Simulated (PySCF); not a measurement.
# CsB⁺ under other conditions

How does CsB⁺ answer to another spin, charge, distance or environment?

Program: PySCF 2.14.0. Level of theory: method and basis as typed in the scripts. These are calculated values, not measurements.

6 further runs of the same task are left out: 1 for a known fault of the program, 5 that didn't finish.

**1. Where the work starts**

CsB⁺: 2 atoms, charge 1, spin multiplicity 2.

Bond lengths: Cs1–B2 2.964 Å.

**2. The run that the others are compared with**

File input.py:

```python
from pyscf import gto, dft

mol = gto.M(
    atom='Cs 0 0 0; B 0 0 2.964',
    basis='sbkjc',
    ecp={'Cs': 'sbkjc', 'B': 'sbkjc'},
    charge=1,
    spin=1,
    symmetry=True,
    verbose=3,
)
mf = dft.UKS(mol, xc='pw6b95')
mf.kernel()
mf.dip_moment()
print('orbital energies (hartree):', [e[max(0, n-3):n+3].round(4) for e, n in zip(mf.mo_energy, mol.nelec)])
```

Started as:

```console
OMP_NUM_THREADS=1 python input.py
```

Its log is not repeated here.

Base result: E(SCF) = -2.579047 Eh, ⟨S²⟩ = 0.751.

The bond length is a typed value, not an optimised one. The dipole of an ion depends on the origin.

**3. Bond 5.928 Å**

Run 1 changes bond length: 2.964 Å → 5.928 Å.

Edit input.py of step 2 so:

```diff
@@ -3,3 +3,3 @@
 mol = gto.M(
-    atom='Cs 0 0 0; B 0 0 2.964',
+    atom='Cs 0 0 0; B 0 0 5.928',
     basis='sbkjc',
```

Started as:

```console
OMP_NUM_THREADS=1 python input.py
```

Log:

```text
converged SCF energy = -2.59793570754079  <S^2> = 0.75024098  2S+1 = 2.000241

WARN: System has nonzero charge 1; the dipole moment is origin-dependent.
Location of origin: [0. 0. 0.]

Dipole moment(X, Y, Z, Debye):  0.00000,  0.00000,  0.45048
orbital energies (hartree): [array([-0.4995, -0.2875, -0.1743, -0.1743, -0.1405]), array([-0.4502, -0.1591, -0.1591, -0.1418])]
```

Run time: 2.5 s. Hardware: 1 thread of Arm Neoverse N1, shared host.

Result: E(SCF) = -2.597936 Eh (-0.5140 eV from the base), ⟨S²⟩ = 0.750.

**4. Bond 25 Å**

Run 2 changes bond length: 2.964 Å → 25 Å.

Edit input.py of step 2 so:

```diff
@@ -3,3 +3,3 @@
 mol = gto.M(
-    atom='Cs 0 0 0; B 0 0 2.964',
+    atom='Cs 0 0 0; B 0 0 25',
     basis='sbkjc',
```

Started as:

```console
OMP_NUM_THREADS=1 python input.py
```

Log:

```text
converged SCF energy = -2.59537659069828  <S^2> = 0.75019569  2S+1 = 2.0001957

WARN: System has nonzero charge 1; the dipole moment is origin-dependent.
Location of origin: [0. 0. 0.]

Dipole moment(X, Y, Z, Debye):  0.00000,  0.00000,  0.01644
orbital energies (hartree): [array([-0.4284, -0.2152, -0.1272, -0.1045, -0.1045]), array([-0.3785, -0.1272, -0.0893, -0.0893])]
```

Run time: 2 s. Hardware: 1 thread of Arm Neoverse N1, shared host.

The geometry (25 Å) was meant as a poor choice, so the numbers below may not describe CsB⁺ as the base run means it. Result: E(SCF) = -2.595377 Eh (-0.4444 eV from the base), ⟨S²⟩ = 0.750.

**5. Lengths in bohr**

Run 3 changes length unit: angstrom → bohr; bond length: 2.964 Å → 2.964 bohr.

Edit input.py of step 2 so:

```diff
@@ -8,2 +8,3 @@
     spin=1,
+    unit='bohr',
     symmetry=True,
```

Started as:

```console
OMP_NUM_THREADS=1 python input.py
```

Log:

```text
converged SCF energy = -2.17249096187515  <S^2> = 1.75  2S+1 = 2.8284271

WARN: System has nonzero charge 1; the dipole moment is origin-dependent.
Location of origin: [0. 0. 0.]

Dipole moment(X, Y, Z, Debye):  0.00000,  0.00000, -2.04195
orbital energies (hartree): [array([-0.4538, -0.4538, -0.3858, -0.1377, -0.0966]), array([-0.4488, -0.2669, -0.2669, -0.1552])]
```

Run time: 2.3 s. Hardware: 1 thread of Arm Neoverse N1, shared host.

The length unit (bohr) was meant as a poor choice, so the numbers below may not describe CsB⁺ as the base run means it. This run: E(SCF) = -2.172491 Eh, ⟨S²⟩ = 1.750.

⟨S²⟩ = 1.75 against 0.75 for a pure state: the determinant is spin-contaminated.

**6. Charge +3**

Run 4 changes charge: 1 → 3.

Edit input.py of step 2 so:

```diff
@@ -6,3 +6,3 @@
     ecp={'Cs': 'sbkjc', 'B': 'sbkjc'},
-    charge=1,
+    charge=3,
     spin=1,
```

Started as:

```console
OMP_NUM_THREADS=1 python input.py
```

Log:

```text
converged SCF energy = -1.01443973109776  <S^2> = 0.75  2S+1 = 2

WARN: System has nonzero charge 3; the dipole moment is origin-dependent.
Location of origin: [0. 0. 0.]

Dipole moment(X, Y, Z, Debye):  0.00000,  0.00000, 29.13310
orbital energies (hartree): [array([-1.4153, -1.0846, -1.0815, -1.0815]), array([-1.1668, -0.9416, -0.9364])]
```

It took 2.1 s on 1 thread of Arm Neoverse N1, shared host.

This run: E(SCF) = -1.014440 Eh (+42.5751 eV from the base), ⟨S²⟩ = 0.750.

**7. Charge +2 (triplet)**

Run 5 changes charge: 1 → 2; spin (2S): 1 → 2.

Edit input.py of step 2 so:

```diff
@@ -6,4 +6,4 @@
     ecp={'Cs': 'sbkjc', 'B': 'sbkjc'},
-    charge=1,
-    spin=1,
+    charge=2,
+    spin=2,
     symmetry=True,
```

Started as:

```console
OMP_NUM_THREADS=1 python input.py
```

Log:

```text
converged SCF energy = -1.95422410638859  <S^2> = 2  2S+1 = 3

WARN: System has nonzero charge 2; the dipole moment is origin-dependent.
Location of origin: [0. 0. 0.]

Dipole moment(X, Y, Z, Debye):  0.00000,  0.00000, 14.21505
orbital energies (hartree): [array([-0.9906, -0.7802, -0.6331, -0.6331, -0.3074]), array([-0.7001, -0.4822, -0.4822])]
```

Wall time 7.8 s (1 thread of Arm Neoverse N1, shared host).

This run: E(SCF) = -1.954224 Eh (+17.0023 eV from the base).

**8. Side by side**

```tsv
run	E(SCF) (hartree)	from base (eV)
base	-2.579047	0
bond 5.928 Å	-2.597936	-0.5140
bond 25 Å (poor choice)	-2.595377	-0.4444
lengths in bohr (poor choice)	-2.172491	not comparable
charge +3	-1.014440	+42.5751
charge +2 (triplet)	-1.954224	+17.0023
```

The largest comparable shift of the SCF energy, -0.514 eV, comes with the run “bond 5.928 Å”. At the SCF level, going to the triplet with one electron fewer costs 17.00 eV at fixed geometry, which need not be the lowest ionisation. The dearest run is “charge +2 (triplet)”, at 7.8 s against 2.5 s. Rows marked «poor choice» come from settings spoiled on purpose.
